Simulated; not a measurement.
Hf2Pd2Se2Br2O3:

```
Hf Pd Se Br O
1.0
     5.75899    0.00000    0.00000
    -2.87949    4.98743    0.00000
     0.00000    0.00000    8.52547
Hf Pd Se Br O
2 2 2 2 3
Direct
  0.33333 0.66667 0.54201
  0.66667 0.33333 0.54201
  0.33333 0.66667 0.12880
  0.66667 0.33333 0.12880
  0.33333 0.66667 0.85572
  0.66667 0.33333 0.85572
  0.00000 0.00000 0.13895
  0.00000 0.00000 0.65384
  0.50000 0.00000 0.42963
  0.00000 0.50000 0.42963
  0.50000 0.50000 0.42963
```

The cell was built by a generator and needn't be a form met in nature.

- Program: an electronic-structure code
- Task: relaxation of cell and atoms
- Functional: revPBE
- Potentials or basis: built-in PAW
- Cutoff: 420 eV (not typed: the program's choice for these potentials)
- k mesh: 4 × 4 × 3
- Occupations: fermi-dirac, width 0.05 eV
- Spin: no spin polarisation

At the start: volume 22.26 Å³/atom.

**Question.** How do energy, volume and symmetry change on relaxing?

**Answer.** It ends after 19 steps and the volume is 29.24 Å³/atom (+31.4 %); space group P6mm (No. 183, to 0.05 Å).

Step by step:
```tsv
step	energy change (eV)	largest force (eV/Å)	volume (Å³)
1	0.0000	0.0946	244.87
2	-0.0725	0.1951	258.06
3	-0.0905	0.3265	266.22
4	-0.0985	0.0253	273.68
5	-0.0997	0.0225	274.91
6	-0.1002	0.0076	274.51
7	-0.1582	0.0141	274.51
8	-0.1739	0.1269	284.89
9	-0.1691	0.0703	300.13
10	-0.1712	0.0601	299.14
11	-0.1722	0.0032	298.72
12	-0.2120	0.0085	298.72
13	-0.2122	0.0806	306.76
14	-0.2093	0.0090	312.62
15	-0.2255	0.0069	312.62
16	-0.2232	0.0213	318.03
17	-0.2219	0.0324	319.58
18	-0.2203	0.0063	321.68
19	-0.2292	0.0052	321.68
```

Final structure:
```
Hf Pd Se Br O
1.0
     5.89359    0.00000    0.00000
    -2.94679    5.10400    0.00000
     0.00000    0.00000   10.69382
Hf Pd Se Br O
2 2 2 2 3
Direct
  0.33333 0.66667 0.57231
  0.66667 0.33333 0.57231
  0.33333 0.66667 0.04591
  0.66667 0.33333 0.04591
  0.33333 0.66667 0.82869
  0.66667 0.33333 0.82869
  0.00000 0.00000 0.09608
  0.00000 0.00000 0.67208
  0.50000 0.00000 0.49091
  0.00000 0.50000 0.49091
  0.50000 0.50000 0.49091
```

Caveat: the volume moved by over 15 %; the plane-wave basis is chosen anew once the cell has moved, so the energies of steps on either side of that aren't comparable; this functional lacks dispersion, which binds the layers, so the pressure and a relaxed spacing across them are unreliable, and here the layers came unbound; the PAW data sets come from PBE, with cores solved anew for the run's functional, which leaves a small shift of forces and pressure.

Cost: the revPBE cell relaxation behind this (11 atoms in its input) took 62 s of wall time on 8 threads of Arm Neoverse V2, with a peak memory of 1.3 GiB. The command was `dft run input.yaml --threads 8 --pin off --max-ram 20480MiB --backend cpu --events-out ev --progress --plain --runs-dir out`. The host was shared with other jobs. The program was a development build.
